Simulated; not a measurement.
# In8Se8 sheet: levels of theory, part 2 of 2

The task, for In8Se8 sheet: compare levels of theory; the runs are relaxing the atoms and single point.

DFT PBE+D3(BJ), scalar-relativistic, plane waves, PAW, and further levels as typed in the inputs. Earlier steps stand in the parts before.

### Step 3. Single point: LDA

It takes the final geometry of step 2.

input.yaml

```yaml
crystal:
  lattice:
    - [4.0, 0.0, 0.0]
    - [-2.0, 3.4987426313, 0.0]
    - [0.0, 0.0, 84.4799999969]
  atoms:
    - { symbol: Se, position: [0.327787944, 0.655575888, 0.1061893045] }
    - { symbol: In, position: [-0.0043128951, -0.0086257902, 0.1215573462] }
    - { symbol: In, position: [-0.0042636224, -0.0085272448, 0.1546252375] }
    - { symbol: Se, position: [0.3277860001, 0.6555720003, 0.1699540211] }
    - { symbol: Se, position: [-0.0021594034, -0.0043188068, 0.2049585587] }
    - { symbol: In, position: [0.6657712336, 0.3315424672, 0.2202536661] }
    - { symbol: In, position: [0.6657031511, 0.3314063021, 0.2533093013] }
    - { symbol: Se, position: [-0.0022457284, -0.0044914568, 0.2686282607] }
    - { symbol: Se, position: [0.6676665421, 0.3353330841, 0.3035867917] }
    - { symbol: In, position: [0.3355909691, 0.6711819383, 0.3188830385] }
    - { symbol: In, position: [0.3355312248, 0.6710624496, 0.3519382392] }
    - { symbol: Se, position: [0.6675851766, 0.3351703532, 0.3672557098] }
    - { symbol: Se, position: [0.3376364012, 0.6752728024, 0.4022714466] }
    - { symbol: In, position: [0.0055658938, 0.0111317877, 0.4175791757] }
    - { symbol: In, position: [0.0054608363, 0.0109216725, 0.4506462452] }
    - { symbol: Se, position: [0.3375629434, 0.6751258867, 0.4660151726] }
  periodic: [true, true, false]
scf:
  occupations: { method: gaussian, width: 0.01 }
  n_extra_bands: 6
output:
  eigenvalues: true
  eigenstates: { kpoints: [[0.0, 0.0, 0.0]], top_band: c3, e_range: [-3, 4] }
kpoints:
  mp_grid: { grid: [10, 10, 1] }
hamiltonian:
  xc: lda
```

Run with:

```bash
$ dft run input.yaml --threads 8 --pin off --max-ram 24576MiB --backend cpu --events-out ev --progress --plain --runs-dir out
```

Log, shortened:

```text
Warning: RAYON_NUM_THREADS=8 ignored (pool sized by the plan → 8); use --threads N
scf.n_extra_bands = 6 over 116 filled bands (N_el = 232.0): the run solves 122 bands
[...]
Pseudopotentials: kind: paw
Pseudopotential: Se, paw, valence charge 16, recommended cutoff 420 eV (normal), Se.paw
Pseudopotential: In, paw, valence charge 13, recommended cutoff 420 eV (normal), In.paw
Functional definition: SPW92
[...]
Crystal: 16 atoms, lattice volume = 1182.295 Å³
Basis set: ecut = 420 eV, 23211 PW (Γ)
Bands: 122, of which v1, the nominal top of the filled ones, is band 116 counted from 1 (115 counted from 0)
Symmetry: 2 space group operations
Space group: Cm (ITA 8), of the structure as read, at distance tolerance 1.1e-4 Å
k-points: 31 of 100 (time reversal used)
[...]
SCF iter   1: F=—  HF=-86730.774022 eV  |F-HF|=—  |Δ(HF+E_count)|=         —  Δρ=4.28e-3  dr2=3.30e-1  ethr=1.77e-3  ⟨swp⟩=9.4  Hψ=19322  notcnv=0
[...]
SCF iter  13: F=-86730.697472 eV  HF=-86730.697473 eV  |F-HF|=8.54e-8  |Δ(HF+E_count)|=   2.71e-9  Δρ=8.45e-7  dr2=8.93e-8  ethr=4.31e-11  ⟨swp⟩=11.3  Hψ=11644  notcnv=0
[...]
NSCF: frozen V_eff on 1 k-points
SCF converged after 13 iterations
Free energy (F): -86730.697472 eV
[...]
E sigma→0 (E₀):  -86730.697472 eV
Fermi energy:    -5.374618 eV
[...]
--- Band table (eV; the first three rows and the last of 31) ---
[...]
```

It took 2 min on 8 threads of Intel Xeon Platinum 8259CL at 2.50GHz (Skylake/Cascade Lake), shared host; peak memory 7.1 GiB.

### Step 4. Single point: PBE

It takes the final geometry of step 2.

Edit input.yaml of step 3 so:

```diff
@@ -32,2 +32,2 @@
 hamiltonian:
-  xc: lda
+  xc: pbe
```

Run with:

```bash
$ dft run input.yaml --threads 8 --pin off --max-ram 24576MiB --backend cpu --events-out ev --progress --plain --runs-dir out
```

Log, shortened:

```text
Warning: RAYON_NUM_THREADS=8 ignored (pool sized by the plan → 8); use --threads N
scf.n_extra_bands = 6 over 116 filled bands (N_el = 232.0): the run solves 122 bands
[...]
[... 4 set-up lines as earlier in the session ...]
[...]
Crystal: 16 atoms, lattice volume = 1182.295 Å³
Basis set: ecut = 420 eV, 23211 PW (Γ)
Bands: 122, of which v1, the nominal top of the filled ones, is band 116 counted from 1 (115 counted from 0)
[... 2 set-up lines as earlier in the session ...]
k-points: 31 of 100 (time reversal used)
[...]
SCF iter   1: F=—  HF=-88543.568625 eV  |F-HF|=—  |Δ(HF+E_count)|=         —  Δρ=1.17e-3  dr2=9.07e-2  ethr=1.77e-3  ⟨swp⟩=9.3  Hψ=19229  notcnv=0
[...]
SCF iter  12: F=-88543.554034 eV  HF=-88543.554034 eV  |F-HF|=3.44e-8  |Δ(HF+E_count)|=   1.36e-8  Δρ=8.53e-7  dr2=4.11e-8  ethr=4.31e-11  ⟨swp⟩=10.9  Hψ=12352  notcnv=0
[...]
NSCF: frozen V_eff on 1 k-points
SCF converged after 12 iterations
Free energy (F): -88543.554034 eV
[...]
E sigma→0 (E₀):  -88543.554034 eV
Fermi energy:    -5.065375 eV
[...]
--- Band table (eV; the first three rows and the last of 31) ---
[...]
```

Wall time 2.3 min (8 threads of Intel Xeon Platinum 8259CL at 2.50GHz (Skylake/Cascade Lake), shared host); peak memory 7.1 GiB.

### Step 5. Results

What follows sums up all 2 parts.

```
step       level  energy (eV)  gap on the mesh (eV)     time
   2  PBE+D3(BJ)   -88548.047                  0.72   10 min
   3         LDA   -86730.697                  0.53    2 min
   4         PBE   -88543.554                  0.72  2.3 min
```

Totals of different systems or levels have different zeros; only balanced differences at one level mean anything.

What this shows: The gap on the mesh runs from 0.53 eV with LDA to 0.72 eV with PBE.

These are semilocal Kohn-Sham gaps, which aren't the measured quantity. Such gaps usually fall short of the measured ones.
